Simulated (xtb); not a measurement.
**GFN0-xTB run of C2H9BGeS (SMILES CCB[S][GeH3])**

Aim: the vertical singlet–triplet gap of C2H9BGeS at GFN0-xTB, from 2 runs. 

The results are computed with xtb 6.7.1.

17 further runs of the same task are left out: 17 set aside as unsound or not needed.

**1. The molecule**

C2H9BGeS: 14 atoms, total charge 0, spin state singlet. As SMILES, `CCB[S][GeH3]`. Geometry: a GFN2-xTB relaxation, a rough one for these elements and not checked as a minimum. This is one conformer, not always the lowest.

Bond lengths: C1–C2 1.536 Å, C2–B3 1.584 Å, B3–S4 1.764 Å, S4–Ge5 2.218 Å, C1–H6 1.088 Å, C1–H7 1.088 Å, C1–H8 1.093 Å, C2–H9 1.092 Å, C2–H10 1.096 Å, B3–H11 1.171 Å, Ge5–H12 1.498 Å, Ge5–H13 1.501 Å, Ge5–H14 1.503 Å. Some angles: C1–C2–B3 112.4°, C2–B3–S4 124.7°, B3–S4–Ge5 109.9°, C1–C2–H9 108.0°, C1–C2–H10 107.9°, B3–C2–H9 110.8°, B3–C2–H10 111.0°, C2–C1–H6 110.6°, C2–C1–H7 110.4°, C2–C1–H8 110.8°.

**2. Energy and forces at GFN0-xTB**

Contents of detailed.inp:

```
$chrg 0
$spin 0
$end
```

Contents of struc.tmol:

```
$coord
     -2.106156457679      1.674259551896      1.606248308671  c
      0.792702314758      1.669573031107      1.739303925106  c
      1.908566694088     -1.072646342860      2.182860441078  b
      2.043096296900     -3.463244376818     -0.136305945369  s
      0.350865449559     -2.076053120514     -3.711781156729  ge
     -2.815597439386      3.583638828218      1.326833403883  h
     -2.904924793297      0.930690116378      3.348500206531  h
     -2.770168423350      0.503574217690      0.040610214418  h
      1.364816898988      2.946158617337      3.256187085343  h
      1.510741550332      2.487616573196     -0.023678268342  h
      2.724078003171     -1.688489189614      4.145322124240  h
      1.705269957601     -3.449430478847     -5.782845400274  h
      0.598703030804      0.715015673775     -4.147986638076  h
     -2.401974185228     -2.760644203682     -3.843268300480  h
$end
```

Run with:

```console
$ xtb struc.tmol --grad --json -I detailed.inp --gfn 0 --parallel 1 > out.txt 2> xtb.err
```

The program printed:

```text
* xtb version 6.7.1
[...]
          :  # basis functions                  50          :
[...]
          :  # electrons                        30          :
[...]
 Zeroth order Hamiltonian       ...        0 min,  0.000 sec (  9.745%)
[...]
         ::                     SUMMARY                     ::
         :::::::::::::::::::::::::::::::::::::::::::::::::::::
         :: total energy             -15.986331590773 Eh    ::
         :: gradient norm              0.030799276911 Eh/a0 ::
         :: HOMO-LUMO gap              5.003674505742 eV    ::
         ::.................................................::
         :: H0 energy                -16.065455416600 Eh    ::
         :: repulsion energy           0.183156715928 Eh    ::
         :: electrostat energy        -0.087026969862 Eh    ::
         :: -> Gsolv                   0.000000000000 Eh    ::
         ::    -> Gsasa                0.000000000000 Eh    ::
         ::    -> Gshift               0.000000000000 Eh    ::
         :: dispersion energy         -0.004229839033 Eh    ::
         :: short-range corr.         -0.012776081206 Eh    ::
         :: add. restraining           0.000000000000 Eh    ::
         :: total charge              -0.000000000000 e     ::
         :::::::::::::::::::::::::::::::::::::::::::::::::::::
[...]
        15        2.0000           -0.4284221             -11.6580 (HOMO)
        16                         -0.2445404              -6.6543 (LUMO)
[...]
     #   Z          covCN         q      C6AA      α(0)
     1   6 c        3.749    -0.363    31.650     8.120
     2   6 c        3.724    -0.113    25.461     7.290
     3   5 b        2.740    -0.082    39.153    10.212
     4  16 s        1.792    -0.181   146.048    20.376
     5  32 ge       3.702     0.607   174.478    23.562
     6   1 h        0.925     0.110     1.693     2.035
     7   1 h        0.925     0.122     1.599     1.978
     8   1 h        0.924     0.105     1.740     2.063
     9   1 h        0.924     0.074     2.046     2.237
    10   1 h        0.924     0.070     2.086     2.259
    11   1 h        0.939     0.070     2.088     2.259
    12   1 h        0.938    -0.139     7.158     4.183
    13   1 h        0.938    -0.140     7.166     4.185
    14   1 h        0.937    -0.140     7.198     4.195
[...]
          | TOTAL ENERGY              -15.986331590773 Eh   |
          | GRADIENT NORM               0.030799276911 Eh/α |
          | HOMO-LUMO GAP               5.003674505742 eV   |
           -------------------------------------------------
[...]
```

Standard error:

```text
normal termination of xtb
```

Run time: 0.034 s. Hardware: 1 thread of Intel Xeon Platinum 8375C at 2.90GHz (Ice Lake), shared host.

**3. The triplet, same level**

Contents of detailed.inp:

```
$chrg 0
$spin 2
$end
```

Contents of mol.coord:

```
$coord
     -2.106156457679      1.674259551896      1.606248308671  c
      0.792702314758      1.669573031107      1.739303925106  c
      1.908566694088     -1.072646342860      2.182860441078  b
      2.043096296900     -3.463244376818     -0.136305945369  s
      0.350865449559     -2.076053120514     -3.711781156729  ge
     -2.815597439386      3.583638828218      1.326833403883  h
     -2.904924793297      0.930690116378      3.348500206531  h
     -2.770168423350      0.503574217690      0.040610214418  h
      1.364816898988      2.946158617337      3.256187085343  h
      1.510741550332      2.487616573196     -0.023678268342  h
      2.724078003171     -1.688489189614      4.145322124240  h
      1.705269957601     -3.449430478847     -5.782845400274  h
      0.598703030804      0.715015673775     -4.147986638076  h
     -2.401974185228     -2.760644203682     -3.843268300480  h
$end
```

Run with:

```console
$ xtb --grad --gfn0 -I detailed.inp --json -- mol.coord | tee out.txt
```

The program printed, cut to the lines that bear on the results:

```text
* xtb version 6.7.1
[...]
[WARNING] Please study the warnings concerning your input carefully
-1- prog_main_parseArguments: The use of '--gfn0' is discouraged, please use '--gfn 0' next time
########################################################################
[...]
          :  # basis functions                  50          :
[...]
          :  # electrons                        30          :
[...]
 Zeroth order Hamiltonian       ...        0 min,  0.001 sec ( 14.509%)
[...]
         ::                     SUMMARY                     ::
         :::::::::::::::::::::::::::::::::::::::::::::::::::::
         :: total energy             -15.802551709131 Eh    ::
         :: gradient norm              0.064717710112 Eh/a0 ::
         :: HOMO-LUMO gap              1.527627050322 eV    ::
         ::.................................................::
         :: H0 energy                -15.881675534958 Eh    ::
         :: repulsion energy           0.183156715928 Eh    ::
         :: electrostat energy        -0.087026969862 Eh    ::
         :: -> Gsolv                   0.000000000000 Eh    ::
         ::    -> Gsasa                0.000000000000 Eh    ::
         ::    -> Gshift               0.000000000000 Eh    ::
         :: dispersion energy         -0.004229839033 Eh    ::
         :: short-range corr.         -0.012776081206 Eh    ::
         :: add. restraining           0.000000000000 Eh    ::
         :: total charge              -0.000000000000 e     ::
         :::::::::::::::::::::::::::::::::::::::::::::::::::::
[...]
        16        1.0000           -0.2445404              -6.6543 (HOMO)
        17                         -0.1884012              -5.1267 (LUMO)
[...]
          | TOTAL ENERGY              -15.802551709131 Eh   |
          | GRADIENT NORM               0.064717710112 Eh/α |
          | HOMO-LUMO GAP               1.527627050322 eV   |
           -------------------------------------------------
[...]
```

Standard error:

```text
normal termination of xtb
```

It took 0.034 s on 1 thread of Intel Xeon Platinum 8375C at 2.90GHz (Ice Lake), shared host.

**4. Outcome**

At GFN0-xTB:

| quantity | value |
| --- | --- |
| singlet: total energy | -15.98633 Eh |
| singlet: dipole moment | 2.18 D |
| singlet: HOMO energy | -11.66 eV |
| singlet: LUMO energy | -6.65 eV |
| singlet: HOMO–LUMO gap | 5.00 eV |
| singlet: dispersion energy | -11.11 kJ/mol |
| singlet: largest force on an atom | 1.021 eV/Å |
| singlet: mean polarisability (D4 model) | 95.0 bohr³ |
| triplet: total energy | -15.80255 Eh |
| triplet: dipole moment | 4.73 D |
| triplet: HOMO energy (partly filled) | -6.65 eV |
| triplet: LUMO energy | -5.13 eV |
| triplet: dispersion energy | -11.11 kJ/mol |
| triplet: largest force on an atom | 2.421 eV/Å |
| triplet: mean polarisability (D4 model) | 95.0 bohr³ |
| vertical energy of the triplet above the singlet | 5.001 eV |

In words: The method runs without spin polarisation, so open shells lack the exchange term that lowers high spin: such gaps come out too high and can have the wrong sign. The largest force (singlet) is 1.02 eV/Å: the shape isn't a stationary point for this species at this level. At this shape the triplet lies 5.00 eV (115 kcal/mol) above the singlet.
